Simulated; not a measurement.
# K2SO3: one candidate structure, part 3 of 3

Aim: relax K2SO3 from this start, Ti2CuSb3 type (P-4m2, No. 115), and see where it ends.

DFT PBE, scalar-relativistic, plane waves, PAW. Earlier steps stand in the parts before.

## 4. Relaxing cell and atoms (candidate A)

File input.yaml:

```yaml
crystal:
  lattice:
    - [3.2287093357, 0.0, 0.0]
    - [0.0, 3.2287093357, 0.0]
    - [0.0, 0.0, 9.5176276776]
  atoms:
    - { symbol: K, position: [0.0, 0.5, 0.7080054925] }
    - { symbol: K, position: [0.5, 0.0, 0.2919945075] }
    - { symbol: S, position: [0.0, 0.0, 0.0] }
    - { symbol: O, position: [0.0, 0.5, 0.4414500828], spin: 1.39 }
    - { symbol: O, position: [0.5, 0.0, 0.5585499172], spin: 1.39 }
    - { symbol: O, position: [0.5, 0.5, 0.0] }
basis:
  ecutwfc: 420
kpoints:
  mp_grid: { grid: [12, 12, 4] }
hamiltonian:
  xc: pbe
scf:
  occupations: { method: gaussian, width: 0.1 }
output:
  forces: true
  stress: true
  eigenvalues: true
  populations: true
magnetization:
  spin_polarized: true
relax:
  adjacent_minimum: "off"
  f_tol: 0.01
  max_steps: 80
  cell: { stress_tol: 0.05 }
```

On the command line:

```console
> dft run input.yaml --threads 1 --pin off --max-ram 2560MiB --backend cpu --events-out ev --progress --plain --runs-dir out
```

Output:

```text
Warning: RAYON_NUM_THREADS=1 ignored (pool sized by the plan → 1); use --threads N
Engine: dft, aarch64-unknown-linux-gnu
Pseudopotentials: kind: paw
Pseudopotential: K, paw, valence charge 9, recommended cutoff 420 eV (normal), K.paw
Pseudopotential: S, paw, valence charge 6, recommended cutoff 420 eV (normal), S.paw
Pseudopotential: O, paw, valence charge 6, recommended cutoff 420 eV (normal), O.paw
Functional definition: PBE
  parameter kappa = 0.804
  parameter beta = 0.06672455060314922
  exchange = pbe_x(kappa = kappa, mu = beta*pi^2/3)
  correlation = pbe_c(beta = beta)
Crystal: 6 atoms, lattice volume = 99.217 Å³
Basis set: ecut = 420 eV, 1919 PW (Γ), exchange–correlation on 48×48×128 points (8 copies of the dense FFT grid, shifted against one another)
Bands: 29, of which v1, the nominal top of the filled ones, is band 21 counted from 1 (20 counted from 0)
Symmetry: 8 space group operations
Space group: P-4m2 (ITA 115), of the structure as read, at distance tolerance 4.6e-5 Å
Magnetic group: BNS 115.283 (UNI 943), of the structure as read, at distance tolerance 4.6e-5 Å
k-points: 84 of 576 (time reversal used)
Non-local potential: K, projectors of the file, l = 0: 3, l = 1: 2, l = 2: 2
Non-local potential: S, projectors of the file, l = 0: 2, l = 1: 2, l = 2: 2
Non-local potential: O, projectors of the file, l = 0: 2, l = 1: 2, l = 2: 1
PAW form: soft (Blöchl's): semilocal exchange-correlation on the pseudo side does not see the compensation charge
PAW one-centre angular grid: K, 110 points (default); XC on 64 Gauss nodes
PAW one-centre angular grid: S, 110 points (default); XC on 64 Gauss nodes
PAW one-centre angular grid: O, 110 points (default); XC on 64 Gauss nodes
Initial density: superposition of atomic densities (chi_scale 0.1, normalization cell, long waves kept (reshape's long-wave potential 0.25 eV rms))
Starting moments: Σ|m| = 2.78 μB on 2 of 6 sites
Initial wavefunctions: pseudopotential atomic-orbital guess
Functional: x = pbe(κ = 0.804, μ = 0.2195149727645171), c = pbe(β = 0.06672455060314922)
SCF iter   1: F=—  HF=-5677.993687 eV  |F-HF|=—  |Δ(HF+E_count)|=         —  Δρ=6.54e-2 (↑6.54e-2 ↓6.00e-2)  dr2=2.54e1  dr2_m=2.48e-1  M=1.908 μB ∫|m|=2.082 μB  β_m=0.30  ethr=3.10e-3  ⟨swp⟩=8.1  Hψ=25245  notcnv=0
preconditioner: auto → Kerker (q_TF=auto, 2.364 Å⁻¹)  [metal: Δε(μ)=0.011 eV  Ē_g=12.866 eV  σ=0.100 eV  W_gap=0.06  n_scr=26 (ndim 8)  ℏωp=23.0 eV  f_vac=0.000  D(μ)=2.90/eV (n_scr^D=18)]
spin=Collinear: Kerker preconditioning applied to the charge; magnetization (m = ρ↑ − ρ↓) channel mixes plain (no charge-response kernel on spin).
SCF iter   2: F=—  HF=-5675.129615 eV  |F-HF|=—  |Δ(HF+E_count)|=    2.86e0  Δρ=3.23e-2 (↑3.09e-2 ↓3.23e-2)  dr2=7.44e0  dr2_m=7.13e-2  M=2.285 μB ∫|m|=2.343 μB  β_m=0.30  ethr=3.10e-3  ⟨swp⟩=2.8  Hψ=10655  notcnv=0  defer=292
SCF iter   3: F=—  HF=-5673.955315 eV  |F-HF|=—  |Δ(HF+E_count)|=    1.17e0  Δρ=2.00e-2 (↑1.73e-2 ↓2.00e-2)  dr2=4.04e0  dr2_m=4.40e-2  M=2.301 μB ∫|m|=2.346 μB  β_m=0.30  ethr=3.10e-3  ⟨swp⟩=2.7  Hψ=8889  notcnv=0  defer=300
SCF iter   4: F=—  HF=-5673.041573 eV  |F-HF|=—  |Δ(HF+E_count)|=   9.14e-1  Δρ=1.29e-2 (↑1.29e-2 ↓1.05e-2)  dr2=6.76e-1  dr2_m=5.68e-2  M=2.526 μB ∫|m|=2.548 μB  β_m=1.00  ethr=3.10e-3  ⟨swp⟩=2.8  Hψ=9468  notcnv=0  defer=351
SCF iter   5: F=—  HF=-5672.895259 eV  |F-HF|=—  |Δ(HF+E_count)|=   1.46e-1  Δρ=8.67e-3 (↑8.67e-3 ↓7.69e-3)  dr2=2.51e-1  dr2_m=1.20e-2  M=2.629 μB ∫|m|=2.654 μB  β_m=1.00  ethr=1.61e-3  ⟨swp⟩=2.3  Hψ=6275  notcnv=0  defer=425
SCF iter   6: F=—  HF=-5672.812218 eV  |F-HF|=—  |Δ(HF+E_count)|=   8.30e-2  Δρ=3.67e-3 (↑3.67e-3 ↓3.55e-3)  dr2=4.00e-2  dr2_m=4.42e-5  M=2.607 μB ∫|m|=2.638 μB  β_m=0.30  ethr=5.97e-4  ⟨swp⟩=2.2  Hψ=9545  notcnv=0  defer=427
SCF iter   7: F=—  HF=-5672.820382 eV  |F-HF|=—  |Δ(HF+E_count)|=   8.16e-3  Δρ=2.33e-3 (↑2.24e-3 ↓2.33e-3)  dr2=1.32e-2  dr2_m=3.33e-4  M=2.635 μB ∫|m|=2.665 μB  β_m=1.00  ethr=9.52e-5  ⟨swp⟩=1.2  Hψ=4683  notcnv=0  defer=427
SCF iter   8: F=—  HF=-5672.829248 eV  |F-HF|=—  |Δ(HF+E_count)|=   8.87e-3  Δρ=9.68e-4 (↑9.68e-4 ↓9.53e-4)  dr2=2.85e-3  dr2_m=2.28e-5  M=2.632 μB ∫|m|=2.663 μB  β_m=0.30  ethr=3.14e-5  ⟨swp⟩=2.0  Hψ=7854  notcnv=0  defer=427
SCF iter   9: F=—  HF=-5672.832055 eV  |F-HF|=—  |Δ(HF+E_count)|=   2.81e-3  Δρ=6.55e-4 (↑6.46e-4 ↓6.55e-4)  dr2=2.84e-3  dr2_m=1.47e-4  M=2.646 μB ∫|m|=2.677 μB  β_m=1.00  ethr=6.79e-6  ⟨swp⟩=2.2  Hψ=7407  notcnv=0  defer=413
SCF iter  10: F=—  HF=-5672.833579 eV  |F-HF|=—  |Δ(HF+E_count)|=   1.52e-3  Δρ=3.95e-4 (↑3.93e-4 ↓3.95e-4)  dr2=1.61e-3  dr2_m=3.45e-6  M=2.645 μB ∫|m|=2.676 μB  β_m=0.30  ethr=6.75e-6  ⟨swp⟩=1.0  Hψ=4634  notcnv=0  defer=413
SCF iter  11: F=—  HF=-5672.834604 eV  |F-HF|=—  |Δ(HF+E_count)|=   1.03e-3  Δρ=4.57e-4 (↑3.00e-4 ↓4.57e-4)  dr2=6.26e-4  dr2_m=5.86e-5  M=2.631 μB ∫|m|=2.664 μB  β_m=0.30  ethr=3.84e-6  ⟨swp⟩=2.1  Hψ=5853  notcnv=0  defer=413
SCF iter  12: F=—  HF=-5672.834938 eV  |F-HF|=—  |Δ(HF+E_count)|=   3.34e-4  Δρ=1.31e-4 (↑1.28e-4 ↓1.31e-4)  dr2=1.03e-4  dr2_m=3.30e-6  M=2.638 μB ∫|m|=2.670 μB  β_m=1.00  ethr=1.49e-6  ⟨swp⟩=1.4  Hψ=4611  notcnv=0  defer=413
SCF iter  13: F=—  HF=-5672.835170 eV  |F-HF|=—  |Δ(HF+E_count)|=   2.32e-4  Δρ=1.12e-4 (↑8.53e-5 ↓1.12e-4)  dr2=1.36e-4  dr2_m=9.57e-7  M=2.639 μB ∫|m|=2.671 μB  β_m=1.00  ethr=2.45e-7  ⟨swp⟩=2.3  Hψ=7494  notcnv=0  defer=413
SCF iter  14: F=—  HF=-5672.835265 eV  |F-HF|=—  |Δ(HF+E_count)|=   9.54e-5  Δρ=5.68e-5 (↑5.68e-5 ↓4.35e-5)  dr2=3.29e-5  dr2_m=4.33e-7  M=2.638 μB ∫|m|=2.670 μB  β_m=0.30  ethr=2.45e-7  ⟨swp⟩=1.0  Hψ=4445  notcnv=0  defer=413
Mixer restart at iter 14: flushing history
spin-set hold released at iteration 14 (settled: charge residual and site-moment steps within their bounds): the magnetisation degrees of freedom join the quasi-Newton model from the next iteration; the mixer history was flushed
SCF iter  15: F=—  HF=-5672.835122 eV  |F-HF|=—  |Δ(HF+E_count)|=   1.43e-4  Δρ=4.04e-5 (↑3.65e-5 ↓4.04e-5)  dr2=1.14e-5  dr2_m=5.63e-7  M=2.637 μB ∫|m|=2.670 μB  β_m=0.64  ethr=7.82e-8  ⟨swp⟩=2.1  Hψ=7090  notcnv=0  defer=413
SCF iter  16: F=—  HF=-5672.835184 eV  |F-HF|=—  |Δ(HF+E_count)|=   6.18e-5  Δρ=9.85e-5 (↑6.66e-5 ↓9.85e-5)  dr2=6.62e-5  dr2_m=1.11e-6  M=2.638 μB ∫|m|=2.671 μB  β_m=0.50  ethr=2.72e-8  ⟨swp⟩=2.1  Hψ=7139  notcnv=0  defer=413
SCF iter  17: F=—  HF=-5672.835181 eV  |F-HF|=—  |Δ(HF+E_count)|=   2.52e-6  Δρ=2.75e-5 (↑1.36e-5 ↓2.75e-5)  dr2=5.63e-6  dr2_m=2.00e-7  M=2.637 μB ∫|m|=2.670 μB  β_m=0.68  ethr=2.72e-8  ⟨swp⟩=2.2  Hψ=5681  notcnv=0  defer=413
SCF iter  18: F=—  HF=-5672.835182 eV  |F-HF|=—  |Δ(HF+E_count)|=   3.24e-7  Δρ=1.65e-5 (↑1.65e-5 ↓1.55e-5)  dr2=2.59e-6  dr2_m=1.48e-9  M=2.637 μB ∫|m|=2.670 μB  β_m=0.60  ethr=1.34e-8  ⟨swp⟩=1.0  Hψ=4478  notcnv=0  defer=413
SCF iter  19: F=—  HF=-5672.835181 eV  |F-HF|=—  |Δ(HF+E_count)|=   8.77e-8  Δρ=6.95e-6 (↑5.89e-6 ↓6.95e-6)  dr2=2.42e-7  dr2_m=1.50e-8  M=2.637 μB ∫|m|=2.669 μB  β_m=0.69  ethr=6.18e-9  ⟨swp⟩=1.1  Hψ=4450  notcnv=0  defer=413
iter 20 did not close the SCF: its close was put off until two iterations running show no level that it waits for move by more than its bar (scf_convergence_deferred on its scf_iter line)
SCF iter  20: F=-5672.835182 eV  HF=-5672.835182 eV  |F-HF|=2.71e-8  |Δ(HF+E_count)|=   4.07e-8  Δρ=4.80e-6 (↑3.26e-6 ↓4.80e-6)  dr2=7.68e-8  dr2_m=5.22e-9  M=2.637 μB ∫|m|=2.669 μB  β_m=0.83  ethr=2.38e-10  ⟨swp⟩=11.0  Hψ=20931  notcnv=0
iter 21 did not close the SCF: its close was put off until two iterations running show no level that it waits for move by more than its bar (scf_convergence_deferred on its scf_iter line)
SCF iter  21: F=-5672.835182 eV  HF=-5672.835182 eV  |F-HF|=2.30e-10  |Δ(HF+E_count)|=   1.94e-8  Δρ=7.34e-7 (↑5.65e-7 ↓7.34e-7)  dr2=2.70e-9  dr2_m=1.32e-10  M=2.637 μB ∫|m|=2.669 μB  β_m=0.92  ethr=1.83e-10  ⟨swp⟩=1.8  Hψ=13435  notcnv=0
SCF iter  22: F=-5672.835182 eV  HF=-5672.835182 eV  |F-HF|=3.13e-10  |Δ(HF+E_count)|=   1.25e-9  Δρ=2.58e-7 (↑2.58e-7 ↓1.74e-7)  dr2=5.47e-10  dr2_m=5.33e-12  M=2.637 μB ∫|m|=2.669 μB  ethr=6.43e-12  ⟨swp⟩=1.3  Hψ=13248  notcnv=0
SCF 1 converged in 22 iterations: F = -5672.835182 eV  dr2 = 5.47e-10
relax step   1: F+E_penalty+E_count = -5672.83518156 eV  Δ(F+E_penalty+E_count) = +0.000e0 eV  max|allowed force component| = 2.830e-2 eV/Å  Δτ_max = 0.0000 Å  P = +0.228 GPa  Ω = 99.217 Å³  (22 SCF iters, dr2 threshold 1.00e-7 eV, accepted)
[... 17 lines left out ...]
relax step   2: F+E_penalty+E_count = -5672.83497128 eV  Δ(F+E_penalty+E_count) = +2.103e-4 eV  max|allowed force component| = 1.010e-2 eV/Å  Δτ_max = 0.0081 Å  P = +0.034 GPa  Ω = 99.484 Å³  energy of the carried Pulay correction = -6.170e-4 eV  (8 SCF iters, dr2 threshold 1.76e-7 eV, accepted)
[... 14 lines left out ...]
relax step   3: F+E_penalty+E_count = -5672.83459887 eV  Δ(F+E_penalty+E_count) = +3.724e-4 eV  max|allowed force component| = 3.127e-3 eV/Å  Δτ_max = 0.0036 Å  P = -0.035 GPa  Ω = 99.663 Å³  energy of the carried Pulay correction = -1.030e-3 eV  (9 SCF iters, dr2 threshold 9.31e-9 eV, accepted)
[... 13 lines left out ...]
relax step   4: F+E_penalty+E_count = -5672.83555215 eV  Δ(F+E_penalty+E_count) = -9.533e-4 eV  max|allowed force component| = 3.028e-3 eV/Å  Δτ_max = 0.0000 Å  P = -0.018 GPa  Ω = 99.663 Å³  stress off target by 4.09e-2 GPa  SCF on the basis re-selected at this cell (its energy is not comparable with the rows above)  (7 SCF iters)
basis re-selected at this cell: Δ(F+E_penalty+E_count) = -9.533e-4 eV, ΔP = +0.018 GPa vs the last step (what re-selecting the basis moved, of the pressure what is left beyond the Pulay correction that the steps carried, after the strain that the cell walked since its last selection, with what the two solves' SCF thresholds leave and, on support functions, any second-order correction that the steps lacked; it is no measure of the basis error at this ecutwfc). This SCF's stress stands 4.09e-2 GPa from its target on what of the cell is left free (relax.cell.stress_tol is 5.00e-2 GPa) and its largest allowed force component is 3.03e-3 eV/Å (relax.f_tol is 1.00e-2 eV/Å): within both
SCF converged after 7 iterations
Magnetization: 2.6409 μB (22.3205 up, 19.6795 down)
Absolute magnetization: 2.6738 μB (∫|ρ↑−ρ↓|, with the PAW one-centre terms)
Spin contamination: 0.0376 ħ² per cell (⟨S²⟩ above its minimum at these occupations)
Per-site moments (μB) at R_I (Å): [(0.00634258461273718, 1.048720671894187), (0.006342584612737039, 1.0487206718941875), (0.005234132129683672, 0.9436932640985276), (1.2652563881788594, 1.048720671894187), (1.2652563881788592, 1.0487206718941875), (0.0031569907019649746, 0.9436932640985276)]
Free energy (F): -5672.835552 eV
Harris-Foulkes:  -5672.835552 eV  (|F-HF|=7.28e-12)
Internal energy: -5672.824170 eV  (E = F + TS)
E sigma→0 (E₀):  -5672.829861 eV
Entropy (-TS):   -0.011382 eV (-1.897 meV/atom)
Fermi energy:    4.949948 eV
--- Per-component energies (eV) ---
  E_band       = -219.221856
  E_kinetic    = 1123.140925
  E_local      = -2189.629842  (includes V_loc(G=0)·N_el)
  E_nonlocal   = 201.384396
  E_hartree    = 752.489509
  E_xc         = -584.151780
  E_vxc        = -693.299325  (∫ρ·V_xc dr)
  E_paw        = -2634.500072  (= ΣΔE_a)
  E_vpaw       = -165.803807  (= ΣTr[D̂ρ^β])
  E_aug_tail   = 0.006765  (compensation charges beyond the density's cutoff)
  E_ewald      = -2341.564071
  E_smearing   = -0.011382  (= −TS)
  E_closure    = 0.000000  (closes the sum)
  Σ components = -5672.835552   (vs F -5672.835552, Δ=0.00e0)
--- Forces (eV/Å), atoms counted from 1 ---
  atom   1  K      0.00000000     0.00000000     0.00302784
  atom   2  K      0.00000000    -0.00000000    -0.00302784
  atom   3  S     -0.00000000     0.00000000     0.00000000
  atom   4  O     -0.00000000    -0.00000000     0.00072872
  atom   5  O      0.00000000     0.00000000    -0.00072872
  atom   6  O      0.00000000     0.00000000    -0.00000000
  max |Σ_I F_I| component: 1.02e-17 eV/Å
--- Stress (GPa, compression-positive) ---
       -0.040869      -0.000000      -0.000000
       -0.000000      -0.040869      -0.000000
       -0.000000      -0.000000       0.028430
  P = ⅓ Tr σ = -0.0178 GPa (-0.178 kbar)
--- Band table (eV; the first three rows and the last of 168) ---
  k-point 0 ↑: bands = ["-23.9198", "-23.9054", "-13.4610", "-13.0323", "-11.4834", "-7.3580", "-7.0926", "-7.0273", "-7.0273", "-7.0077", "-7.0077", "-5.7527", "0.6896", "0.7515", "0.7515", "2.2030", "2.2030", "2.4953", "3.0965", "3.9046", "3.9046", "5.0865", "7.7673", "7.7673", "9.1597", "10.3259", "11.3012", "11.6745", "12.4907"]
[... 3 lines left out ...]
--- Relaxed structure (3 steps of the walk, 3 accepted, 1 SCFs on fresh bases) ---
  F+E_penalty+E_count = -5672.83555215 eV   max|allowed force component| = 3.028e-3 eV/Å   (the final SCF, on the basis selected at the relaxed cell)
  cell:  # Å, volume = 99.6632 Å³
    - [3.2353546977170247, 0.0, 2.1407244174342294e-33]
    - [0.0, 3.2353546977170247, 0.0]
    - [6.310452830238693e-33, 0.0, 9.521183701930665]
  atoms:
    - { symbol: K, position: [-9.94169157673483e-35, 0.5, 0.7084751442955356] }
    - { symbol: K, position: [0.5, 0.0, 0.2915248557044643] }
    - { symbol: S, position: [-1.0836443818641011e-33, 0.0, -1.1391516974731047e-20] }
    - { symbol: O, position: [8.698980129643016e-34, 0.5, 0.4414544435532129] }
    - { symbol: O, position: [0.5, 0.0, 0.558545556446787] }
    - { symbol: O, position: [0.5, 0.5, -1.1391516974731049e-20] }
--- Löwdin populations: 6 sites ---
  site symbol       q [e]    m [muB]
     0      K      8.1797     0.0003
     1      K      8.1797     0.0003
     2      S      5.8180     0.0080
     3      O      6.5154     1.3230
     4      O      6.5154     1.3230
     5      O      6.5774     0.0030
  spilling = 0.005102 (of n_electrons = 42.000000)
```

Wall time 4.4 min (1 thread of Arm Neoverse V1, shared host); peak memory 0.6 GiB.

The steps of the relaxation:

```csv
step,energy from step 1 (eV/cell),largest force component (eV/Å),pressure (GPa),volume (Å³)
1,0.0000,0.0283,0.23,99.22
2,0.0002,0.0101,0.03,99.48
3,0.0006,0.0031,-0.04,99.66
4,-0.0004,0.0030,-0.02,99.66
```

Step 1 is the start. Step 4 repeats the geometry before it on a plane-wave basis chosen anew for that cell, so its energy need not be comparable with the rows above.

|  | before | after | change |
| --- | --- | --- | --- |
| a (Å) | 3.229 | 3.235 | +0.2 % |
| b (Å) | 3.229 | 3.235 | +0.2 % |
| c (Å) | 9.518 | 9.521 | 0.0 % |
| volume (Å³/atom) | 16.54 | 16.61 | +0.4 % |
| shortest distance (Å) | 2.283 | 2.288 | +0.2 % |
| space group (0.01 Å) | P-4m2 | P-4m2 | same |

Forces and stress were held to the start's 8 operations: a distortion of lower symmetry was not tested.

By site:

| atom | moment in the atom's sphere (μB) | Löwdin electrons |
| --- | --- | --- |
| K1 | 0.01 | 8.18 |
| K2 | 0.01 | 8.18 |
| S3 | 0.01 | 5.82 |
| O4 | 1.27 | 6.52 |
| O5 | 1.27 | 6.52 |
| O6 | 0.00 | 6.58 |

The Löwdin counts miss 0.21 of the 42 electrons, which the atomic orbitals do not span, so they are no charges.

## 5. Ranking

This closing draws on all 3 parts.

Formation energies count from the elements, computed with the same settings in runs not shown here.

Rows marked E are candidates relaxed earlier by the same steps.

```
candidate                                     start  space group at the end  atoms  volume (Å³/atom)  energy above the lowest (meV/atom)  gap on the mesh (eV)  formation energy (eV/atom)  largest moment (μB)
       E1  MAX phase (312) type (P6_3/mmc, No. 194)                P6_3/mmc     12             15.56                                 0.0                  0.00                      -0.180                 0.71
        A            Ti2CuSb3 type (P-4m2, No. 115)                   P-4m2      6             16.61                               130.3                  0.00                      -0.049                 1.27
```

In words: The lowest is E1, in P6_3/mmc; A follows 130 meV/atom higher. Other structures, not tried here, may lie lower. With -0.18 eV/atom the lowest lies under the elements, which doesn't yet make it stable against other compounds of them.
